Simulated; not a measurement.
# YMg2AgC6N6: one candidate of a structure search, part 3 of 3

Aim: relax a trial structure of YMg2AgC6N6 and see where it ends.

DFT PBE, scalar-relativistic, plane waves, PAW. The steps go on from the part before.

## Step 5: Final relaxation

The end of the coarse run is made exact in the group found at a tolerance of 0.06 Å and reduced to its primitive cell.

File input.yaml:

```yaml
crystal:
  lattice:
    - [0.0, 6.0411351207, 6.0411351207]
    - [6.0411351207, 0.0, 6.0411351207]
    - [6.0411351207, 6.0411351207, 0.0]
  atoms:
    - { symbol: "Y", position: [0.0, 0.0, 0.0] }
    - { symbol: Mg, position: [0.25, 0.25, 0.25], spin: 0.69 }
    - { symbol: Mg, position: [0.75, 0.75, 0.75], spin: 0.69 }
    - { symbol: Ag, position: [0.5, 0.5, 0.5], spin: 0.29 }
    - { symbol: C, position: [0.7945026339, 0.2054973661, 0.2054973661] }
    - { symbol: C, position: [0.2054973661, 0.7945026339, 0.2054973661] }
    - { symbol: C, position: [0.2054973661, 0.2054973661, 0.7945026339] }
    - { symbol: C, position: [0.2054973661, 0.7945026339, 0.7945026339] }
    - { symbol: C, position: [0.7945026339, 0.2054973661, 0.7945026339] }
    - { symbol: C, position: [0.7945026339, 0.7945026339, 0.2054973661] }
    - { symbol: "N", position: [0.6976553523, 0.3023446477, 0.3023446477] }
    - { symbol: "N", position: [0.3023446477, 0.6976553523, 0.3023446477] }
    - { symbol: "N", position: [0.3023446477, 0.3023446477, 0.6976553523] }
    - { symbol: "N", position: [0.3023446477, 0.6976553523, 0.6976553523] }
    - { symbol: "N", position: [0.6976553523, 0.3023446477, 0.6976553523] }
    - { symbol: "N", position: [0.6976553523, 0.6976553523, 0.3023446477] }
basis:
  ecutwfc: 420
kpoints:
  mp_grid: { grid: [6, 6, 6] }
hamiltonian:
  xc: pbe
scf:
  occupations: { method: gaussian, width: 0.1 }
output:
  forces: true
  stress: true
  eigenvalues: true
  populations: true
magnetization:
  spin_polarized: true
relax:
  adjacent_minimum: "off"
  f_tol: 0.01
  max_steps: 80
  cell: { stress_tol: 0.05 }
```

Run with:

```sh
> dft run input.yaml --threads 1 --pin off --max-ram 2560MiB --backend cpu --events-out ev --progress --plain --runs-dir out
```

Standard output:

```text
Warning: RAYON_NUM_THREADS=1 ignored (pool sized by the plan → 1); use --threads N
Engine: dft, x86_64-unknown-linux-gnu
Pseudopotentials: kind: paw
Pseudopotential: Y, paw, valence charge 11, recommended cutoff 420 eV (normal), Y.paw
Pseudopotential: Mg, paw, valence charge 10, recommended cutoff 420 eV (normal), Mg.paw
Pseudopotential: Ag, paw, valence charge 19, recommended cutoff 420 eV (normal), Ag.paw
Pseudopotential: C, paw, valence charge 4, recommended cutoff 420 eV (normal), C.paw
Pseudopotential: N, paw, valence charge 5, recommended cutoff 420 eV (normal), N.paw
Functional definition: PBE
  parameter kappa = 0.804
  parameter beta = 0.06672455060314922
  exchange = pbe_x(kappa = kappa, mu = beta*pi^2/3)
  correlation = pbe_c(beta = beta)
Crystal: 16 atoms, lattice volume = 440.946 Å³
Basis set: ecut = 420 eV, 8609 PW (Γ), exchange–correlation on 120×120×120 points (8 copies of the dense FFT grid, shifted against one another)
Bands: 69, of which v1, the nominal top of the filled ones, is band 52 counted from 1 (51 counted from 0)
Symmetry: 48 space group operations
Space group: Fm-3m (ITA 225), of the structure as read, at distance tolerance 7.6e-5 Å
Magnetic group: BNS 225.116 (UNI 1618), of the structure as read, at distance tolerance 7.6e-5 Å
k-points: 16 of 216
Non-local potential: Y, projectors of the file, l = 0: 3, l = 1: 2, l = 2: 2, l = 3: 1
Non-local potential: Mg, projectors of the file, l = 0: 3, l = 1: 2, l = 2: 1
Non-local potential: Ag, projectors of the file, l = 0: 3, l = 1: 2, l = 2: 2, l = 3: 1
Non-local potential: C, projectors of the file, l = 0: 2, l = 1: 2, l = 2: 1
Non-local potential: N, projectors of the file, l = 0: 2, l = 1: 2, l = 2: 1
PAW form: soft (Blöchl's): semilocal exchange-correlation on the pseudo side does not see the compensation charge
PAW one-centre angular grid: Y, 590 points (default); XC on 64 Gauss nodes
PAW one-centre angular grid: Mg, 110 points (default); XC on 64 Gauss nodes
PAW one-centre angular grid: Ag, 590 points (default); XC on 64 Gauss nodes
PAW one-centre angular grid: C, 110 points (default); XC on 64 Gauss nodes
PAW one-centre angular grid: N, 110 points (default); XC on 64 Gauss nodes
Starting moments: Σ|m| = 1.67 μB on 3 of 16 sites
Initial wavefunctions: pseudopotential atomic-orbital guess
Functional: x = pbe(κ = 0.804, μ = 0.2195149727645171), c = pbe(β = 0.06672455060314922)
SCF iter   1: F=—  HF=-19096.986490 eV  |F-HF|=—  |Δ(HF+E_count)|=         —  Δρ=4.93e-2 (↑4.26e-2 ↓4.93e-2)  dr2=4.78e1  dr2_m=2.05e0  M=0.510 μB ∫|m|=0.522 μB  β_m=0.30  ethr=3.10e-3  ⟨swp⟩=6.0  Hψ=9050  notcnv=0  defer=4
preconditioner: auto → Kerker (q_TF=auto, 2.145 Å⁻¹)  [metal: Δε(μ)=0.001 eV  Ē_g=7.478 eV  σ=0.100 eV  W_gap=0.00  n_scr=64 (ndim 8)  ℏωp=13.7 eV  f_vac=0.134  D(μ)=29.62/eV (n_scr^D=330)]
spin=Collinear: Kerker preconditioning applied to the charge; magnetization (m = ρ↑ − ρ↓) channel mixes plain (no charge-response kernel on spin).
SCF iter   2: F=—  HF=-19091.943849 eV  |F-HF|=—  |Δ(HF+E_count)|=    5.04e0  Δρ=3.28e-2 (↑2.70e-2 ↓3.28e-2)  dr2=1.35e1  dr2_m=9.74e-1  M=1.430 μB ∫|m|=1.437 μB  β_m=0.30  ethr=3.10e-3  ⟨swp⟩=2.0  Hψ=4011  notcnv=0  defer=246
SCF iter   3: F=—  HF=-19088.940836 eV  |F-HF|=—  |Δ(HF+E_count)|=    3.00e0  Δρ=2.93e-2 (↑1.67e-2 ↓2.93e-2)  dr2=1.37e1  dr2_m=7.15e-1  M=1.239 μB ∫|m|=1.246 μB  β_m=0.30  ethr=3.10e-3  ⟨swp⟩=2.9  Hψ=4318  notcnv=0  defer=260
SCF iter   4: F=—  HF=-19088.582904 eV  |F-HF|=—  |Δ(HF+E_count)|=   3.58e-1  Δρ=1.53e-2 (↑1.05e-2 ↓1.53e-2)  dr2=3.61e0  dr2_m=3.04e-1  M=1.737 μB ∫|m|=1.752 μB  β_m=0.30  ethr=3.10e-3  ⟨swp⟩=1.9  Hψ=2391  notcnv=0  defer=260
SCF iter   5: F=—  HF=-19088.049925 eV  |F-HF|=—  |Δ(HF+E_count)|=   5.33e-1  Δρ=9.30e-3 (↑7.21e-3 ↓9.30e-3)  dr2=1.86e0  dr2_m=1.45e-1  M=1.994 μB ∫|m|=1.999 μB  β_m=0.30  ethr=3.10e-3  ⟨swp⟩=2.1  Hψ=2813  notcnv=0  defer=264
SCF iter   6: F=—  HF=-19088.009895 eV  |F-HF|=—  |Δ(HF+E_count)|=   4.00e-2  Δρ=2.46e-2 (↑7.07e-3 ↓2.46e-2)  dr2=7.67e0  dr2_m=4.36e-1  M=1.610 μB ∫|m|=1.620 μB  β_m=0.30  ethr=1.79e-3  ⟨swp⟩=2.2  Hψ=2429  notcnv=0  defer=264
SCF iter   7: F=—  HF=-19087.770780 eV  |F-HF|=—  |Δ(HF+E_count)|=   2.39e-1  Δρ=3.78e-3 (↑3.28e-3 ↓3.78e-3)  dr2=2.69e-1  dr2_m=4.12e-2  M=2.000 μB ∫|m|=2.012 μB  β_m=0.30  ethr=1.79e-3  ⟨swp⟩=1.7  Hψ=2648  notcnv=0  defer=258
SCF iter   8: F=—  HF=-19087.784096 eV  |F-HF|=—  |Δ(HF+E_count)|=   1.33e-2  Δρ=5.83e-3 (↑2.63e-3 ↓5.83e-3)  dr2=3.85e-1  dr2_m=4.57e-2  M=2.000 μB ∫|m|=2.017 μB  β_m=0.30  ethr=2.59e-4  ⟨swp⟩=2.1  Hψ=2989  notcnv=0  defer=258
SCF iter   9: F=—  HF=-19087.873824 eV  |F-HF|=—  |Δ(HF+E_count)|=   8.97e-2  Δρ=1.63e-2 (↑1.87e-3 ↓1.63e-2)  dr2=2.67e0  dr2_m=2.55e-1  M=1.990 μB ∫|m|=2.005 μB  β_m=0.30  ethr=2.59e-4  ⟨swp⟩=3.8  Hψ=4108  notcnv=0  defer=252
SCF iter  10: F=—  HF=-19087.807995 eV  |F-HF|=—  |Δ(HF+E_count)|=   6.58e-2  Δρ=2.42e-3 (↑2.02e-3 ↓2.42e-3)  dr2=1.42e-1  dr2_m=5.98e-3  M=2.000 μB ∫|m|=2.023 μB  β_m=1.00  ethr=2.59e-4  ⟨swp⟩=2.2  Hψ=2625  notcnv=0  defer=247
[... 6 lines left out ...]
spin-set hold released at iteration 15 (site moments' squared step at or under half its running peak, from the soft ceiling on): the magnetisation degrees of freedom join the quasi-Newton model from the next iteration; the mixer history was flushed
[... 9 lines left out ...]
SCF iter  25: F=—  HF=-19087.849267 eV  |F-HF|=—  |Δ(HF+E_count)|=   8.47e-8  Δρ=2.42e-6 (↑5.85e-7 ↓2.42e-6)  dr2=7.82e-8  dr2_m=6.17e-9  M=2.000 μB ∫|m|=2.030 μB  β_m=0.94  ethr=7.25e-11  ⟨swp⟩=4.2  Hψ=6092  notcnv=0
SCF iter  26: F=—  HF=-19087.849267 eV  |F-HF|=—  |Δ(HF+E_count)|=   2.05e-8  Δρ=1.49e-6 (↑2.88e-7 ↓1.49e-6)  dr2=2.67e-8  dr2_m=2.20e-9  M=2.000 μB ∫|m|=2.030 μB  β_m=0.94  ethr=7.25e-11  ⟨swp⟩=3.8  Hψ=5641  notcnv=0
SCF iter  27: F=-19087.849267 eV  HF=-19087.849267 eV  |F-HF|=3.78e-9  |Δ(HF+E_count)|=   2.07e-9  Δρ=6.46e-7 (↑1.16e-7 ↓6.46e-7)  dr2=4.90e-9  dr2_m=3.97e-10  M=2.000 μB ∫|m|=2.030 μB  ethr=2.57e-11  ⟨swp⟩=3.2  Hψ=4640  notcnv=0
SCF 1 converged in 27 iterations: F = -19087.849267 eV  dr2 = 4.90e-9
relax step   1: F+E_penalty+E_count = -19087.84926680 eV  Δ(F+E_penalty+E_count) = +0.000e0 eV  max|allowed force component| = 8.016e-3 eV/Å  Δτ_max = 0.0000 Å  P = +0.008 GPa  Ω = 440.946 Å³  (27 SCF iters, dr2 threshold 1.00e-7 eV, accepted)
Initial density: handed on by an earlier stage of this run
Starting moments: Σ|m| = 1.67 μB on 3 of 16 sites; this step starts from the density that it was given
Initial wavefunctions: pseudopotential atomic-orbital guess (no wavefunctions were taken with the density)
iter 1 solved again at ethr=1.20e-7 eV; its pass at ethr=3.10e-3 eV (dr2=1.24e-4 eV) is discarded
SCF iter   1: F=—  HF=-19087.848972 eV  |F-HF|=—  |Δ(HF+E_count)|=         —  Δρ=5.57e-7 (↑5.49e-7 ↓5.57e-7)  dr2=3.88e-9  dr2_m=1.51e-10  M=2.000 μB ∫|m|=2.030 μB  β_m=0.30  ethr=1.20e-7  ⟨swp⟩=4.2  Hψ=16055  notcnv=0
eigensolver tolerance schedule: the retry pair's looser diagonalisation over-reported the residual by 32060.46 of it (diagonalisation noise at an unbounded share of the residual, at the tolerance the schedule requests for it); recorded, not acted on — ethr = c·dr2/N_el stays at c = 1.0e-1
preconditioner: auto → none  [metal: Δε(μ)=0.037 eV  Ē_g=9.338 eV  σ=0.100 eV  W_gap=0.21  n_scr=64 (ndim 8)  ℏωp=15.0 eV  f_vac=0.278  D(μ)=13.17/eV (n_scr^D=88)]
SCF iter   2: F=—  HF=-19087.849267 eV  |F-HF|=—  |Δ(HF+E_count)|=   2.95e-4  Δρ=3.17e-6 (↑2.98e-7 ↓3.17e-6)  dr2=1.18e-7  dr2_m=9.31e-9  M=2.000 μB ∫|m|=2.030 μB  β_m=0.30  ethr=3.73e-12  ⟨swp⟩=3.9  Hψ=5876  notcnv=0
SCF iter   3: F=—  HF=-19087.849267 eV  |F-HF|=—  |Δ(HF+E_count)|=   2.90e-9  Δρ=1.38e-6 (↑1.96e-7 ↓1.38e-6)  dr2=2.01e-8  dr2_m=1.78e-9  M=2.000 μB ∫|m|=2.030 μB  β_m=0.20  ethr=3.73e-12  ⟨swp⟩=2.0  Hψ=3175  notcnv=0
SCF iter   4: F=—  HF=-19087.849267 eV  |F-HF|=—  |Δ(HF+E_count)|=  5.75e-10  Δρ=3.00e-7 (↑1.32e-7 ↓3.00e-7)  dr2=9.25e-10  dr2_m=7.75e-11  M=2.000 μB ∫|m|=2.030 μB  β_m=0.34  ethr=3.73e-12  ⟨swp⟩=1.0  Hψ=2208  notcnv=0
SCF iter   5: F=—  HF=-19087.849267 eV  |F-HF|=—  |Δ(HF+E_count)|=  9.46e-11  Δρ=9.03e-8 (↑8.99e-8 ↓9.03e-8)  dr2=1.62e-10  dr2_m=1.91e-12  M=2.000 μB ∫|m|=2.030 μB  β_m=0.34  ethr=1.00e-12  ⟨swp⟩=1.4  Hψ=2221  notcnv=0
SCF iter   6: F=-19087.849267 eV  HF=-19087.849267 eV  |F-HF|=2.55e-11  |Δ(HF+E_count)|=  5.09e-11  Δρ=3.33e-8 (↑2.78e-8 ↓3.33e-8)  dr2=1.15e-11  dr2_m=4.33e-13  M=2.000 μB ∫|m|=2.030 μB  ethr=1.00e-12  ⟨swp⟩=6.3  Hψ=6740  notcnv=0
SCF 2 converged in 6 iterations: F = -19087.849267 eV  dr2 = 1.15e-11
relax step   2: F+E_penalty+E_count = -19087.84926680 eV  Δ(F+E_penalty+E_count) = -4.165e-9 eV  max|allowed force component| = 8.004e-3 eV/Å  Δτ_max = 0.0000 Å  P = +0.008 GPa  Ω = 440.946 Å³  stress off target by 7.93e-3 GPa  SCF on the basis re-selected at this cell (its energy is not comparable with the rows above)  (6 SCF iters)
basis re-selected at this cell: Δ(F+E_penalty+E_count) = -4.165e-9 eV, ΔP = -0.000 GPa vs the last step (what re-selecting the basis moved, of the pressure what is left beyond the Pulay correction that the steps carried, after the strain that the cell walked since its last selection, with what the two solves' SCF thresholds leave and, on support functions, any second-order correction that the steps lacked; it is no measure of the basis error at this ecutwfc). This SCF's stress stands 7.93e-3 GPa from its target on what of the cell is left free (relax.cell.stress_tol is 5.00e-2 GPa) and its largest allowed force component is 8.00e-3 eV/Å (relax.f_tol is 1.00e-2 eV/Å): within both
SCF converged after 6 iterations
Magnetization: 1.9999 μB (53.0000 up, 51.0000 down)
Absolute magnetization: 2.0297 μB (∫|ρ↑−ρ↓|, with the PAW one-centre terms)
Spin contamination: 0.0016 ħ² per cell (⟨S²⟩ above its minimum at these occupations)
Per-site moments (μB) at R_I (Å): [(0.0013309557481561386, 1.0241858183353956), (0.6244763630853049, 1.7759919295559738), (0.624476363085305, 1.7759919295559734), (0.2661678475365168, 0.9851017197234354), (0.0028987794107982155, 0.48268069922991846), (0.0028987794107982424, 0.48268069922991846), (0.002898779410798235, 0.4826806992299183), (0.0028987794107982736, 0.482680699229919), (0.002898779410798227, 0.482680699229919), (0.0028987794107982437, 0.482680699229919), (0.014426902163553844, 0.48268069922991846), (0.014426902163553827, 0.48268069922991846), (0.014426902163553832, 0.4826806992299183), (0.014426902163553934, 0.482680699229919), (0.014426902163553895, 0.482680699229919), (0.014426902163553917, 0.482680699229919)]
Free energy (F): -19087.849267 eV
Harris-Foulkes:  -19087.849267 eV  (|F-HF|=2.55e-11)
Internal energy: -19087.783395 eV  (E = F + TS)
E sigma→0 (E₀):  -19087.816331 eV
Entropy (-TS):   -0.065872 eV (-4.117 meV/atom)
Fermi energy:    0.427427 eV
--- Per-component energies (eV) ---
  E_band       = -1907.172834
  E_kinetic    = 2249.319278
  E_local      = -13617.219620  (includes V_loc(G=0)·N_el)
  E_nonlocal   = 783.259046
  E_hartree    = 5323.038096
  E_xc         = -1036.989824
  E_vxc        = -1284.365407  (∫ρ·V_xc dr)
  E_paw        = -8675.545450  (= ΣΔE_a)
  E_vpaw       = -684.243417  (= ΣTr[D̂ρ^β])
  E_aug_tail   = 0.000942  (compensation charges beyond the density's cutoff)
  E_ewald      = -4113.645863
  E_smearing   = -0.065872  (= −TS)
  E_closure    = -0.000000  (closes the sum)
  Σ components = -19087.849267   (vs F -19087.849267, Δ=0.00e0)
--- Forces (eV/Å), atoms counted from 1 ---
  atom   1  Y     -0.00000000     0.00000000    -0.00000000
  atom   2  Mg     0.00000000    -0.00000000     0.00000000
  atom   3  Mg    -0.00000000     0.00000000    -0.00000000
  atom   4  Ag     0.00000000    -0.00000000     0.00000000
  atom   5  C      0.00800437     0.00000000     0.00000000
  atom   6  C     -0.00000000     0.00800437    -0.00000000
  atom   7  C      0.00000000    -0.00000000     0.00800437
  atom   8  C     -0.00800437    -0.00000000    -0.00000000
  atom   9  C      0.00000000    -0.00800437     0.00000000
  atom  10  C      0.00000000    -0.00000000    -0.00800437
  atom  11  N     -0.00498653    -0.00000000     0.00000000
  atom  12  N      0.00000000    -0.00498653     0.00000000
  atom  13  N     -0.00000000     0.00000000    -0.00498653
  atom  14  N      0.00498653     0.00000000    -0.00000000
  atom  15  N     -0.00000000     0.00498653     0.00000000
  atom  16  N      0.00000000    -0.00000000     0.00498653
  max |Σ_I F_I| component: 4.05e-18 eV/Å
--- Stress (GPa, compression-positive) ---
        0.007933       0.000000      -0.000000
        0.000000       0.007933       0.000000
        0.000000      -0.000000       0.007933
  P = ⅓ Tr σ = 0.0079 GPa (0.079 kbar)
--- Band table (eV; the first three rows and the last of 32) ---
  k-point 0 ↑: bands = ["-89.3835", "-76.9574", "-76.9574", "-52.8907", "-52.8907", "-52.8907", "-43.7235", "-43.7235", "-43.7235", "-43.7235", "-43.7235", "-43.7235", "-41.3968", "-21.4161", "-21.4161", "-21.4161", "-16.5633", "-16.4941", "-16.4941", "-16.4941", "-16.4839", "-16.4839", "-6.1669", "-5.4168", "-5.4168", "-5.0424", "-5.0424", "-5.0424", "-3.8521", "-3.2999", "-3.2999", "-3.2999", "-3.1467", "-3.1467", "-2.7272", "-2.7272", "-2.7272", "-2.6139", "-2.6139", "-2.6139", "-2.3799", "-2.3799", "-2.3799", "-2.1502", "-2.1502", "-2.1502", "-1.4849", "-1.4849", "-1.4849", "-0.6018", "-0.4410", "0.0728", "0.0728", "2.6901", "2.6901", "2.6901", "3.7709", "3.7709", "3.7709", "3.9921", "3.9921", "3.9921", "4.8779", "4.8779", "4.8779", "5.6265", "5.6265", "5.6265", "6.3329"]
[... 3 lines left out ...]
--- Relaxed structure (1 steps of the walk, 1 accepted, 1 SCFs on fresh bases) ---
  F+E_penalty+E_count = -19087.84926680 eV   max|allowed force component| = 8.004e-3 eV/Å   (the final SCF, on the basis selected at the relaxed cell)
  cell:  # Å, volume = 440.9462 Å³
    - [0.0, 6.0411351207, 6.0411351207]
    - [6.0411351207, 0.0, 6.0411351207]
    - [6.0411351207, 6.0411351207, 0.0]
  atoms:
    - { symbol: Y, position: [0.0, 0.0, 0.0] }
    - { symbol: Mg, position: [0.24999999999999997, 0.24999999999999997, 0.24999999999999997] }
    - { symbol: Mg, position: [0.75, 0.75, 0.75] }
    - { symbol: Ag, position: [0.49999999999999994, 0.49999999999999994, 0.49999999999999994] }
    - { symbol: C, position: [0.7945026338999999, 0.20549736609999997, 0.20549736609999997] }
    - { symbol: C, position: [0.20549736609999997, 0.7945026338999999, 0.20549736609999997] }
    - { symbol: C, position: [0.2054973661, 0.2054973661, 0.7945026338999999] }
    - { symbol: C, position: [0.2054973660999999, 0.7945026339, 0.7945026338999999] }
    - { symbol: C, position: [0.7945026339, 0.2054973660999999, 0.7945026338999999] }
    - { symbol: C, position: [0.7945026339, 0.7945026339, 0.2054973660999999] }
    - { symbol: N, position: [0.6976553523, 0.30234464769999997, 0.30234464769999997] }
    - { symbol: N, position: [0.30234464769999997, 0.6976553523, 0.30234464769999997] }
    - { symbol: N, position: [0.30234464769999997, 0.30234464769999997, 0.6976553523] }
    - { symbol: N, position: [0.3023446477, 0.6976553522999999, 0.6976553522999998] }
    - { symbol: N, position: [0.6976553522999999, 0.3023446477, 0.6976553522999998] }
    - { symbol: N, position: [0.6976553522999999, 0.6976553522999999, 0.3023446477] }
--- Löwdin populations: 16 sites ---
  site symbol       q [e]    m [muB]
     0      Y      9.9842     0.0015
     1     Mg      9.2162     0.7560
     2     Mg      9.2162     0.7560
     3     Ag     18.1178     0.2577
     4      C      4.1995     0.0010
     5      C      4.1995     0.0010
     6      C      4.1995     0.0010
     7      C      4.1995     0.0010
     8      C      4.1995     0.0010
     9      C      4.1995     0.0010
    10      N      5.2519     0.0334
    11      N      5.2519     0.0334
    12      N      5.2519     0.0334
    13      N      5.2519     0.0334
    14      N      5.2519     0.0334
    15      N      5.2519     0.0334
  spilling = 0.007278 (of n_electrons = 104.000000)
```

Wall time 3.3 min (1 thread of Intel Xeon Platinum 8488C (Sapphire Rapids), shared host); peak memory 1.3 GiB.

Step by step:

```csv
step,energy from step 1 (eV/cell),largest force component (eV/Å),pressure (GPa),volume (Å³)
1,0.0000,0.0080,0.01,440.95
2,0.0000,0.0080,0.01,440.95
```

Step 1 is the start. Step 2 repeats the geometry before it on a plane-wave basis chosen anew for that cell, so its energy need not be comparable with the rows above.

|  | before | after | change |
| --- | --- | --- | --- |
| a (Å) | 8.543 | 8.543 | 0.0 % |
| b (Å) | 8.543 | 8.543 | 0.0 % |
| c (Å) | 8.543 | 8.543 | 0.0 % |
| volume (Å³/atom) | 27.56 | 27.56 | 0.0 % |
| shortest distance (Å) | 1.170 | 1.170 | 0.0 % |
| space group (0.01 Å) | Fm-3m | Fm-3m | same |

The run keeps the 48 symmetry operations of the start, so it could not have lowered the symmetry.

By site:

```
atom  moment in the atom's sphere (μB)  Löwdin electrons
  Y1                              0.00              9.98
 Mg2                              0.62              9.22
 Mg3                              0.62              9.22
 Ag4                              0.27             18.12
  C5                              0.00              4.20
  C6                              0.00              4.20
  C7                              0.00              4.20
  C8                              0.00              4.20
  C9                              0.00              4.20
 C10                              0.00              4.20
 N11                              0.01              5.25
 N12                              0.01              5.25
 N13                              0.01              5.25
 N14                              0.01              5.25
 N15                              0.01              5.25
 N16                              0.01              5.25
```

The Löwdin counts miss 0.76 of the 104 electrons, which the atomic orbitals do not span, so they are no charges.

## Step 6: What came out

The summary covers parts 1 to 3. Changes of volume or cell count from the first structure of part 1.

| quantity | value |
| --- | --- |
| symmetry at the end (tolerance 0.05 Å) | space group Fm-3m (No. 225) |
| conventional cell | a = 12.082 Å, b = 12.082 Å, c = 12.082 Å, α = 90.00°, β = 90.00°, γ = 90.00° |
| volume | 27.56 Å³/atom |
| energy over the elements (uncorrected; H, N, O, F and Cl as molecules) | +0.55 eV/atom |
| gap on the mesh | none (metal) |
| total moment | 2.00 μB/cell |

**Reading.** The space group Fm-3m (No. 225) is kept, and the volume per atom grows by 40.3 % from the first guess. The formation energy is positive, so the separate elements lie lower. No finished test with a distortion of lower symmetry is shown, so the end may be a saddle point. Other magnetic orders were not searched.
